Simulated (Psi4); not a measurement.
# CH7BSi2 (SMILES CB1[SiH2][SiH2]1) at B3LYP/6-31G(d) (Cartesian functions)

What is the energy change on altering one bond length of CH7BSi2 at B3LYP/6-31G* (Cartesian functions)? 

Program for the calculation: Psi4 1.11.

## Step 1: The structure to begin with

CH7BSi2: 11 atoms, total charge 0, spin state singlet. As SMILES, `CB1[SiH2][SiH2]1`. The coordinates come from a PBE0-D4/def2-TZVP relaxation.

Bond lengths: C1–B2 1.566 Å, B2–Si3 1.907 Å, B2–Si4 1.907 Å, C1–H5 1.092 Å, C1–H6 1.099 Å, C1–H7 1.092 Å, Si3–H8 1.482 Å, Si3–H9 1.489 Å, Si4–H10 1.489 Å, Si4–H11 1.482 Å. Some angles: C1–B2–Si3 130.2°, C1–B2–Si4 130.2°, Si3–B2–Si4 83.2°, B2–C1–H5 114.1°, B2–C1–H6 106.3°, B2–C1–H7 114.1°, B2–Si3–H8 124.3°, B2–Si3–H9 125.0°, B2–Si4–H10 124.9°, B2–Si4–H11 124.3°. A long bond or contact: Si3–Si4 2.531 Å.

## Step 2: Energy and forces at B3LYP/6-31G(d) (Cartesian functions)

File ch7bsi2.json:

```json
{
  "schema_name": "qcschema_input",
  "schema_version": 1,
  "molecule": {
    "schema_name": "qcschema_molecule",
    "schema_version": 2,
    "symbols": ["C", "B", "Si", "Si", "H", "H", "H", "H", "H", "H", "H"],
    "geometry": [-0.49869872, 3.3892238, 0.18802775, -0.85151059, 0.45920345, -0.03136945, 0.03552685, -2.17053943, 2.26653751, 0.3974094, -1.85741181, -2.49217081, 0.31293865, 4.00962089, 1.98194476, -2.40240882, 4.2123885, 0.096565, 0.56880756, 4.22920707, -1.36627199, -0.90555676, -4.802361, 2.09192682, 1.65710084, -1.84323886, 4.54271263, 2.34137067, -1.25251048, -4.43443132, -0.53139099, -4.48091859, -2.80473151],
    "molecular_charge": 0,
    "molecular_multiplicity": 1,
    "fix_symmetry": "c1",
    "fix_com": true,
    "fix_orientation": true
  },
  "driver": "gradient",
  "model": {
    "method": "b3lyp",
    "basis": "6-31G*"
  },
  "keywords": {
    "reference": "rks",
    "puream": false,
    "e_convergence": 1e-09,
    "d_convergence": 1e-08,
    "scf_type": "pk",
    "dft_radial_points": 99,
    "dft_spherical_points": 590,
    "scf_properties": ["MULLIKEN_CHARGES", "WIBERG_LOWDIN_INDICES", "QUADRUPOLE"]
  }
}
```

Run with:

```bash
$ psi4 --qcschema ch7bsi2.json -n 1 --memory 2200MB
```

stdout (excerpt; [...] marks lines left out):

```text
[...]
  Running in c1 symmetry.
[...]
  Nuclear repulsion =  181.476428613285634
[...]
  Multiplicity = 1
[...]
  Nalpha       = 23
  Nbeta        = 23
[...]
    Number of basis functions: 82
[...]
   @RKS iter   1:  -645.76343072873487   -2.06849e-01   8.75519e-03 DIIS/ADIIS
[...]
   @RKS iter  12:  -646.08748793883728   -2.16005e-12   9.28755e-09 DIIS
[...]
  @RKS Final Energy:  -646.08748793883728
   => Energetics <=
    Nuclear Repulsion Energy =            181.4764286132856341
    One-Electron Energy =               -1251.8653994071589750
    Two-Electron Energy =                 467.7890870093859803
    DFT Exchange-Correlation Energy =     -43.4876041543499454
    Empirical Dispersion Energy =           0.0000000000000000
    VV10 Nonlocal Energy =                  0.0000000000000000
    Total Energy =                       -646.0874879388372847
[...]
 Multipole Moments:
 ------------------------------------------------------------------------------------
     Multipole            Electronic (a.u.)      Nuclear  (a.u.)        Total (a.u.)
 ------------------------------------------------------------------------------------
 L = 1.  Multiply by 2.5417464519 to convert [e a0] to [Debye]
 Dipole X            :          0.1421811           -0.1477766           -0.0055955
 Dipole Y            :         33.8170861          -33.6877698            0.1293163
 Dipole Z            :          2.0874848           -2.0798326            0.0076523
 Magnitude           :                                                    0.1296633
 L = 2.  Multiply by 1.3450342976 to convert [e a0^2] to [Debye ang]
 Quadrupole XX       :        -54.5215522           22.8697534          -31.6517988
 Quadrupole XY       :         29.1378357          -29.2266099           -0.0887742
[...]
  Mulliken Charges: (a.u.)
   Center  Symbol    Alpha    Beta     Spin     Total
       1     C     3.29679  3.29679  0.00000 -0.59357
       2     B     2.43012  2.43012  0.00000  0.13976
       3    SI     6.97630  6.97630  0.00000  0.04739
       4    SI     6.97627  6.97627  0.00000  0.04745
       5     H     0.41959  0.41959  0.00000  0.16081
       6     H     0.41695  0.41695  0.00000  0.16610
       7     H     0.41958  0.41958  0.00000  0.16083
       8     H     0.51311  0.51311  0.00000 -0.02623
       9     H     0.51908  0.51908  0.00000 -0.03816
      10     H     0.51908  0.51908  0.00000 -0.03816
      11     H     0.51311  0.51311  0.00000 -0.02622
[...]
  -Total Gradient:
     Atom            X                  Y                   Z
    ------   -----------------  -----------------  -----------------
       1        0.000787708681    -0.001476316978    -0.000082014947
       2        0.000990442988     0.001965693402     0.000169975266
       3        0.000403947100     0.001585878455    -0.005274822294
       4       -0.000458761631     0.000925109237     0.005424911540
       5       -0.001089938152    -0.001170054041    -0.001794185770
       6        0.001792779452    -0.001402544934     0.000047369113
       7       -0.001368308375    -0.001422149983     0.001489818981
       8        0.000073400366     0.000359841520    -0.000983088829
       9       -0.000494894019     0.000243427838    -0.000482336175
      10       -0.000558355544     0.000185468254     0.000454073962
      11       -0.000072434993     0.000203657075     0.001030585269
[...]
```

Wall time 21 s (1 thread of Intel Xeon 6975P-C (Granite Rapids), shared host); peak memory 1.5 GiB.

## Step 3: The distorted shape

File calc.inp:

```
memory 2200 MB

molecule geom {
  C     -0.950368     1.654942    -0.864084
  B     -1.137068     0.104442    -0.980184
  Si    -0.667668    -1.287158     0.235816
  Si    -0.476168    -1.121458    -2.282384
  H     -0.520868     1.983242     0.085216
  H     -1.957768     2.090542    -0.912484
  H     -0.385468     2.099442    -1.686584
  H     -1.165668    -2.679858     0.143416
  H      0.876900    -0.975400     2.403900
  H      0.552532    -0.801358    -3.310184
  H     -0.967668    -2.509758    -2.447784
  units angstrom
  symmetry c1
}

set globals {
  basis 6-31G*
  reference rks
  puream false
  e_convergence 1e-09
  d_convergence 1e-08
  scf_type pk
  dft_radial_points 99
  dft_spherical_points 590
}

E, wfn = gradient("b3lyp", return_wfn=True)
oeprop(wfn, "MULLIKEN_CHARGES", "DIPOLE", "QUADRUPOLE", title="B3LYP")
```

Run with:

```bash
$ psi4 -i calc.inp -o calc.out -n 1
```

calc.out (excerpt; [...] marks lines left out):

```text
[...]
  Running in c1 symmetry.
[...]
  Nuclear repulsion =  178.284466044443974
[...]
  Multiplicity = 1
[...]
  Nalpha       = 23
  Nbeta        = 23
[...]
    Number of basis functions: 82
[...]
   @RKS iter   1:  -645.54122459954510   -1.43852e-01   9.48065e-03 DIIS/ADIIS
[...]
   @RKS iter  14:  -645.97628077764796   -5.79803e-12   5.85421e-09 DIIS
[...]
    Orbital Energies [Eh]
    ---------------------
    Doubly Occupied:
       1A    -66.163223     2A    -66.142102     3A    -10.175134
       4A     -6.770443     5A     -5.310983     6A     -5.296519
       7A     -3.671154     8A     -3.669534     9A     -3.666400
      10A     -3.656886    11A     -3.653859    12A     -3.652570
      13A     -0.708491    14A     -0.600600    15A     -0.495934
      16A     -0.441201    17A     -0.411982    18A     -0.409231
      19A     -0.372970    20A     -0.349736    21A     -0.296043
      22A     -0.245332    23A     -0.234494
[...]
  @RKS Final Energy:  -645.97628077764796
   => Energetics <=
    Nuclear Repulsion Energy =            178.2844660444439739
    One-Electron Energy =               -1244.7618574668990732
    Two-Electron Energy =                 463.8730645618785502
    DFT Exchange-Correlation Energy =     -43.3719539170713162
    Empirical Dispersion Energy =           0.0000000000000000
    VV10 Nonlocal Energy =                  0.0000000000000000
    Total Energy =                       -645.9762807776479576
[...]
  -Total Gradient:
     Atom            X                  Y                   Z
    ------   -----------------  -----------------  -----------------
       1        0.001710155421    -0.000823358319     0.001295125730
       2        0.000002268250    -0.005102564638    -0.007370933754
       3       -0.023417433225    -0.005875395131    -0.033005328255
       4       -0.004105555262     0.006712423396     0.004691255079
       5       -0.001290626046     0.000225598950    -0.001420439469
       6        0.001859904816    -0.001362634248     0.000267876950
       7       -0.001445721823    -0.001401662223     0.001562979252
       8       -0.000336105784     0.003083886686    -0.003303704405
       9        0.025773016012     0.005648387226     0.035177484249
      10        0.001493985579    -0.001174024187     0.000875385704
      11       -0.000242440179     0.000069383487     0.001229708683
[...]
```

Run time: 19 s. Hardware: 1 thread of Intel Xeon 6975P-C (Granite Rapids), shared host; peak memory 1.5 GiB.

## Step 4: What came out

Level: B3LYP/6-31G* (Cartesian functions).

| quantity | value |
| --- | --- |
| first shape: total energy | -646.08749 Eh |
| first shape: dipole moment | 0.33 D |
| first shape: HOMO energy | -6.17 eV |
| first shape: LUMO energy | -1.42 eV |
| first shape: HOMO–LUMO gap | 4.75 eV |
| first shape: largest force on an atom | 0.284 eV/Å |
| distorted shape: total energy | -645.97628 Eh |
| distorted shape: dipole moment | 2.29 D |
| distorted shape: HOMO energy | -6.38 eV |
| distorted shape: LUMO energy | -3.07 eV |
| distorted shape: HOMO–LUMO gap | 3.31 eV |
| distorted shape: largest force on an atom | 2.261 eV/Å |
| energy change with the Si3–H9 bond stretched from 1.489 to 2.680 Å | 3.026 eV |

What this shows: One bond (distorted shape) is far stretched, which a spin-restricted single reference describes badly; a broken-symmetry solution may lie lower. With the Si3–H9 bond stretched from 1.489 to 2.680 Å the energy rises by 3.03 eV (70 kcal/mol). The first shape isn't relaxed at this level, so the change isn't measured from a minimum. A restricted reference can't describe the breaking bond well at this length. The largest force (first shape) is 0.28 eV/Å: the shape isn't a stationary point for this species at this level. Mulliken charges (first shape) run from -0.59 on C1 to +0.17 on H6; they depend strongly on the basis. Mulliken charges (distorted shape) run from -0.59 on C1 to +0.18 on H5.
